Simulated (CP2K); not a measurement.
**GeH4TeO2 (SMILES [OH][GeH]([OH])[TeH]) at GFN2-xTB**

What is the energy change on altering one bond length of GeH4TeO2 at GFN2-xTB? 

The results are computed with CP2K 2026.2.

2 further runs of the same task are left out: 1 that didn't finish, 1 set aside as unsound or not needed.

### 1 The molecule

GeH4TeO2: 8 atoms, total charge 0, spin state singlet. As SMILES, `[OH][GeH]([OH])[TeH]`. Geometry: a GFN2-xTB relaxation, a rough one for these elements and not checked as a minimum. This is one conformer, not always the lowest.

Bond lengths: O1–Ge2 1.737 Å, Ge2–O3 1.762 Å, Ge2–Te4 2.530 Å, O1–H5 0.956 Å, Ge2–H6 1.517 Å, O3–H7 0.953 Å, Te4–H8 1.633 Å. Angles: O1–Ge2–O3 102.8°, O1–Ge2–Te4 113.4°, O3–Ge2–Te4 109.5°, O1–Ge2–H6 102.0°, O3–Ge2–H6 108.6°, Te4–Ge2–H6 119.1°, Ge2–O1–H5 115.1°, Ge2–O3–H7 118.1°, Ge2–Te4–H8 90.6°.

### 2 Energy and forces at GFN2-xTB

The input, job.inp:

```
&GLOBAL
    PROJECT_NAME job
    RUN_TYPE ENERGY_FORCE
    PRINT_LEVEL MEDIUM
&END GLOBAL

&FORCE_EVAL
    METHOD QUICKSTEP
    &DFT
        &QS
            METHOD XTB
            EPS_DEFAULT 1.0E-10
            &XTB
                GFN_TYPE TBLITE
                &TBLITE
                    METHOD GFN2
                &END TBLITE
                CHECK_ATOMIC_CHARGES F
            &END XTB
        &END QS
        ! isolated system
        &POISSON
            PERIODIC NONE
            POISSON_SOLVER ANALYTIC
        &END POISSON
        ! SCF settings
        &SCF
            SCF_GUESS ATOMIC
            EPS_SCF 1.0E-07
            MAX_SCF 150
            ADDED_MOS 8
            &DIAGONALIZATION
                ALGORITHM STANDARD
            &END DIAGONALIZATION
            &MIXING
                METHOD DIRECT_P_MIXING
                ALPHA 0.4
            &END MIXING
        &END SCF
        ! extra output
        &PRINT
            &MOMENTS
                PERIODIC F
                REFERENCE COM
                MAX_MOMENT 1
            &END MOMENTS
            &MO ON
                ENERGIES T
                OCCUPATION_NUMBERS T
                NDIGITS 6
                &EACH
                    QS_SCF 0
                &END EACH
                ADD_LAST NUMERIC
            &END MO
            &HIRSHFELD OFF
            &END HIRSHFELD
        &END PRINT
    &END DFT
    ! structure
    &SUBSYS
        ! vacuum box
        &CELL
            ABC 12.4 11.5 11.3
            PERIODIC NONE
        &END CELL
        &COORD
            UNIT bohr
            O     -1.4177292     2.2449757    -1.8035924
            Ge    -0.0444464     0.4280797     0.5598314
            O      3.2021787     1.0607222     0.1853065
            Te    -0.8263961    -4.2613135     0.0493785
            H     -0.4373204     2.4092118    -3.3111781
            H     -0.9656500     1.7430834     2.9353494
            H      4.3650784     0.1715493     1.2348415
            H     -3.8757338    -3.7963086     0.1500820
        &END COORD
        &TOPOLOGY
            &CENTER_COORDINATES
            &END CENTER_COORDINATES
        &END TOPOLOGY
    &END SUBSYS
    &PRINT
        &FORCES ON
        &END FORCES
    &END PRINT
&END FORCE_EVAL
```

Started as:

```
OMP_NUM_THREADS=1 cp2k.psmp job.inp > job.out
```

Log:

```text
CP2K| version string:                                       CP2K version 2026.2
[...]
 GLOBAL| Method name                                                        CP2K
[...]
 GLOBAL| Run type                                                   ENERGY_FORCE
[...]
                             - Atoms:                                          8
[...]
                             - Spherical basis functions:                     30
[...]
 Number of electrons:                                                         26
[...]
  *** SCF run converged in    18 steps ***
[...]
  Fermi energy:                                                -0.24836033412269
[...]
 TB_DIPOLE| Moment [Debye]          0.25747883      -2.19394206       0.52949139
 TB_DIPOLE| Derivative [a.u.]       0.00000000       0.00000000       0.00000000
[...]
 ENERGY| Total FORCE_EVAL ( QS ) energy [hartree]            -15.265476812521721
 FORCES| Atomic forces [hartree/bohr]
 FORCES|   Atom     x               y               z               |f|
 FORCES|      1  1.72422736E-04 -2.23577200E-04 -2.21095038E-04   3.58607557E-04
 FORCES|      2 -1.67741725E-04 -2.44264067E-05  1.40658402E-04   2.20269657E-04
 FORCES|      3  2.01943408E-04  1.05836203E-05 -8.72018661E-05   2.20221067E-04
 FORCES|      4 -3.35588282E-04  5.50925846E-05  6.51505717E-06   3.40142814E-04
 FORCES|      5 -1.70531625E-04  2.12578597E-04  1.28077293E-04   3.01122048E-04
 FORCES|      6  2.72400182E-05  2.40050743E-05 -1.82691259E-05   4.06450876E-05
 FORCES|      7 -4.91223286E-05 -3.98796390E-06  5.61627854E-05   7.47205827E-05
 FORCES|      8  3.21377799E-04 -5.02683051E-05 -4.84750782E-06   3.25321518E-04
 FORCES| Sum    -9.05308814E-18 -4.77048956E-18 -4.20907612E-17
 FORCES| Total atomic force                                       4.33168345E-17
[...]
```

Run time: 0.28 s. Hardware: 1 thread of Arm Neoverse V1, shared host.

### 3 The distorted shape at the same level

The input, qs.inp:

```
&force_eval
    method QUICKSTEP
    &dft
        &qs
            method XTB
            eps_default 1.0E-10
            &xtb
                gfn_type TBLITE
                &tblite
                    method GFN2
                &end tblite
                check_atomic_charges F
            &end xtb
        &end qs
        &poisson
            periodic NONE
            poisson_solver ANALYTIC
        &end poisson
        &scf
            scf_guess ATOMIC
            eps_scf 1.0E-07
            max_scf 150
            added_mos 8
            &diagonalization
                algorithm STANDARD
            &end diagonalization
            &mixing
                method DIRECT_P_MIXING
                alpha 0.4
            &end mixing
        &end scf
        &print
            &moments
                periodic F
                reference COM
                max_moment 1
            &end moments
            &mo ON
                energies T
                occupation_numbers T
                ndigits 6
                &each
                    qs_scf 0
                &end each
                add_last NUMERIC
            &end mo
            &hirshfeld OFF
            &end hirshfeld
        &end print
    &end dft
    &subsys
        &cell
            abc 12.4 11.5 11.6
            periodic NONE
        &end cell
        &coord
            UNIT bohr
            O     -1.2334998     1.9819920    -2.2786658
            Ge     0.1397830     0.1650959     0.0847580
            O      3.3864081     0.7977384    -0.2897668
            Te    -0.6421667    -4.5242972    -0.4256948
            H     -0.2530910     2.1462281    -3.7862515
            H     -0.9656500     1.7430834     2.9353494
            H      4.5493078    -0.0914344     0.7597682
            H     -3.6915044    -4.0592923    -0.3249913
        &end coord
        &topology
            &center_coordinates
            &end center_coordinates
        &end topology
    &end subsys
    &print
        &forces ON
        &end forces
    &end print
&end force_eval
&global
    project_name qs
    run_type ENERGY_FORCE
    print_level MEDIUM
&end global
```

Started as:

```
OMP_NUM_THREADS=1 cp2k.psmp -i qs.inp -o qs.out
```

Log:

```text
CP2K| version string:                                       CP2K version 2026.2
[...]
 GLOBAL| Method name                                                        CP2K
[...]
 GLOBAL| Run type                                                   ENERGY_FORCE
[...]
                             - Atoms:                                          8
[...]
                             - Spherical basis functions:                     30
[...]
 Number of electrons:                                                         26
[...]
  *** SCF run converged in    19 steps ***
[...]
  Fermi energy:                                                -0.27780365372622
[...]
 TB_DIPOLE| Moment [Debye]          0.37173521      -2.58030295       0.04618296
 TB_DIPOLE| Derivative [a.u.]       0.00000000       0.00000000       0.00000000
[...]
 ENERGY| Total FORCE_EVAL ( QS ) energy [hartree]            -15.254595489036271
 FORCES| Atomic forces [hartree/bohr]
 FORCES|   Atom     x               y               z               |f|
 FORCES|      1 -1.40245821E-03 -6.08250996E-04 -5.34012129E-04   1.61926750E-03
 FORCES|      2 -8.30353494E-03  1.47978818E-02  2.27746288E-02   2.84008752E-02
 FORCES|      3  3.06103757E-04 -4.36872106E-04 -6.56422566E-04   8.45841198E-04
 FORCES|      4 -1.35780327E-03 -1.19134768E-03  6.17841315E-04   1.90910107E-03
 FORCES|      5  9.25438784E-04  8.72450553E-04  3.01265799E-04   1.30704552E-03
 FORCES|      6  9.14818814E-03 -1.36262620E-02 -2.29591798E-02   2.82221243E-02
 FORCES|      7  5.04758628E-05  3.95706714E-04  5.49573588E-04   6.79089644E-04
 FORCES|      8  6.33589871E-04 -2.03306295E-04 -9.36949274E-05   6.71973447E-04
 FORCES| Sum    -3.27429056E-17 -6.07695318E-17  3.60090647E-17
 FORCES| Total atomic force                                       7.78568340E-17
[...]
```

Wall time 0.3 s (1 thread of Arm Neoverse V1, shared host).

### 4 Outcome

Level: GFN2-xTB.

| quantity | value |
| --- | --- |
| first shape: total energy | -15.26548 Eh |
| first shape: dipole moment (from atomic charges alone) | 2.27 D |
| first shape: HOMO energy | -10.25 eV |
| first shape: LUMO energy | -5.86 eV |
| first shape: HOMO–LUMO gap | 4.39 eV |
| first shape: largest force on an atom | 0.018 eV/Å |
| distorted shape: total energy | -15.25460 Eh |
| distorted shape: dipole moment (from atomic charges alone) | 2.61 D |
| distorted shape: HOMO energy | -10.43 eV |
| distorted shape: LUMO energy | -6.66 eV |
| distorted shape: HOMO–LUMO gap | 3.77 eV |
| distorted shape: largest force on an atom | 1.460 eV/Å |
| energy change with the Ge2–H6 bond stretched from 1.517 to 1.821 Å | 0.296 eV |

**Reading.** With the Ge2–H6 bond stretched from 1.517 to 1.821 Å the energy rises by 0.30 eV (6.8 kcal/mol). The dipole (first shape) comes from point charges on the atoms alone, without atomic dipoles, so it is partial. The dipole (distorted shape) comes from point charges on the atoms alone, without atomic dipoles, so it is partial.
